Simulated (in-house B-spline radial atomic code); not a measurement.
# Mc⁸²⁺: parity violation, electron EDM and field shifts

Aim: for Mc⁸²⁺, one electron outside the core [Ar] 3d10 4s2 4p1/2^2, the dipole amplitudes that the weak charge of the nucleus induces, the enhancement of an electron EDM and the field-shift constants, at three levels.

The numbers are computed with an in-house B-spline radial atomic code, version 1 (Dirac-Hartree-Fock, RPA and Brueckner orbitals, sums over states, B-spline basis), except any that are marked as measured or tabulated.

## (1) The atom as given

- element: moscovium (Z = 115)
- charge: +82
- closed core: [Ar] 3d10 4s2 4p1/2^2
- nucleus: mass number 290, rms radius 6.104 fm
- note: closed in jj coupling only; configuration taken from the isoelectronic series

## (2) The run

Settings:

```ini
basis_form = 2
Z = 115
core_configuration = [Ar] 3d10 4s2 4p-2
rms_radius = 6.103572572549927
mass_number = 290
speed_of_light = 137.035999084
box_radius = 0.843
lmax = 6
intervals = 52
virtual_cutoff = 26450.0
```

Started as:

```bash
> python run_mb.py task.json out
```

The settings stand in task.json.

From the run's result record (rounded, not every field):

```text
status: converged
levels_used [hartree]:
  5s1/2: [-183.1046, -183.1563]
  6s1/2: [-119.3563, -119.3817]
  7s1/2: [-66.04396, -66.06993]
  5p1/2: [-179.1309, -179.1868]
  6p1/2: [-117.1435, -117.1713]
  7p1/2: [-64.91597, -64.94474]
  4p3/2: [-260.3723, -260.4633]
  5p3/2: [-159.6524, -159.6924]
  6p3/2: [-104.3806, -104.4059]
  4d3/2: [-248.8385, -248.9401]
  5d3/2: [-153.9456, -153.9934]
  6d3/2: [-101.3811, -101.4115]
  4d5/2: [-241.0379, -241.193]
  5d5/2: [-150.3902, -150.4392]
  6d5/2: [-98.79692, -98.82722]
lowest_core_excitation [hartree]: 41.6528
```

Wall time 24 s (1 thread of Intel Xeon Platinum 8259CL at 2.50GHz (Skylake/Cascade Lake), shared host); peak memory 0.21 GiB.

States that the finite box pushes up (6d5/2, 7p1/2, 7s1/2) are left out of the tables; the next lower states can be squeezed a little too.

Valence levels (eV):

```csv
state,DHF,Brueckner,shift
5s1/2,-4982.53,-4983.94,-1.41
6s1/2,-3247.85,-3248.54,-0.691
5p1/2,-4874.40,-4875.92,-1.52
6p1/2,-3187.64,-3188.39,-0.758
4p3/2,-7085.09,-7087.57,-2.48
5p3/2,-4344.36,-4345.45,-1.09
6p3/2,-2840.34,-2841.03,-0.689
4d3/2,-6771.24,-6774.01,-2.76
5d3/2,-4189.07,-4190.37,-1.30
```

## (3) Parity-violating amplitudes

In the record:

```text
pnc:
  - ["6s1/2", "5s1/2", 0.25823, 0.25798, 0.25829]
  - ["4d3/2", "5s1/2", 0.69717, 0.70733, 0.70863]
  - ["6p1/2", "5p1/2", 0.17991, 0.17783, 0.17841]
  - ["4p3/2", "5p1/2", 0.66541, 0.6688, 0.67039]
  - ["7s1/2", "5s1/2", 0.41588, 0.42652, 0.42795]
```

Size of E1 per unit weak charge (10⁻¹¹ e bohr):

```csv
pair of states,DHF,RPA,Brueckner + RPA
6s1/2 – 5s1/2,0.2582,0.2580,0.2583
4d3/2 – 5s1/2,0.6972,0.7073,0.7086
6p1/2 – 5p1/2,0.1799,0.1778,0.1784
4p3/2 – 5p1/2,0.6654,0.6688,0.6704
```

## (4) Electron EDM and scalar-pseudoscalar coupling

The record's fields for this part:

```text
edm:
  - ["5s1/2", 2651.2, 2641.6, 2647.5, -24.796, -24.713, -24.768]
  - ["6s1/2", 4234.7, 4291.2, 4299.5, -39.641, -40.179, -40.257]
  - ["5p1/2", -2713.3, -2705.5, -2711.4, 25.379, 25.312, 25.368]
  - ["6p1/2", -4276.9, -4334.5, -4342.8, 40.039, 40.587, 40.665]
```

Enhancement factor of the electron EDM:

```csv
state,DHF,RPA,Brueckner + RPA
5s1/2,2651,2642,2648
6s1/2,4235,4291,4300
5p1/2,-2713,-2706,-2711
6p1/2,-4277,-4334,-4343
```

## (5) Response to the nuclear radius

In the record:

```text
field_shift [state, GHz/fm^2 (three levels)]:
  - ["5s1/2", 71749.0, 70192.0, 70290.0]
  - ["6s1/2", 43748.0, 42700.0, 42738.0]
  - ["5p1/2", 19848.0, 16245.0, 16271.0]
  - ["6p1/2", 12270.0, 10071.0, 10082.0]
  - ["4p3/2", 0.36974, -6136.4, -6141.6]
  - ["5p3/2", 0.18193, -2294.9, -2297.4]
  - ["4d3/2", 0.0081566, -5357.9, -5363.0]
  - ["5d3/2", 0.0044503, -2160.8, -2163.4]
  - ["4d5/2", 1.211e-06, -4738.6, -4743.6]
  - ["5d5/2", 7.4194e-07, -1937.9, -1939.0]
```

Field-shift constants (GHz/fm²):

```csv
state,DHF,RPA,Brueckner + RPA
5s1/2,71749,70192,70290
6s1/2,43748,42700,42738
5p1/2,19848,16245,16271
6p1/2,12270,10071,10082
4p3/2,0.3697,-6136,-6142
5p3/2,0.1819,-2295,-2297
4d3/2,0.008157,-5358,-5363
5d3/2,0.004450,-2161,-2163
```

## (6) What came out

| quantity | value |
| --- | --- |
| E1 (6s1/2 – 5s1/2) per unit weak charge | 0.2583 × 10⁻¹¹ e bohr |
| EDM enhancement, 5s1/2 | 2648 |
| atomic EDM per C_SP and nucleon, 5s1/2 | -24.77 × 10⁻²⁰ e cm |
| field shift, 5s1/2 | 70290 GHz/fm² |

What this shows: The 6s1/2 – 5s1/2 amplitude changes by -0.097 % from DHF to RPA and by +0.12 % more on Brueckner orbitals. The EDM enhancement of 5s1/2 is 2648, so in that state the EDM exceeds the electron's own. It is not the lowest valence state computed (4p3/2). These effects come from s and p1/2 electrons at the nucleus and grow steeply with Z. 4p3/2 has no density at the nucleus, so its DHF field shift is near zero; the RPA value, -6136 GHz/fm², comes from the core's response and has the opposite sign to that of the s states. Breit, QED, the neutron skin and higher orders are left out.
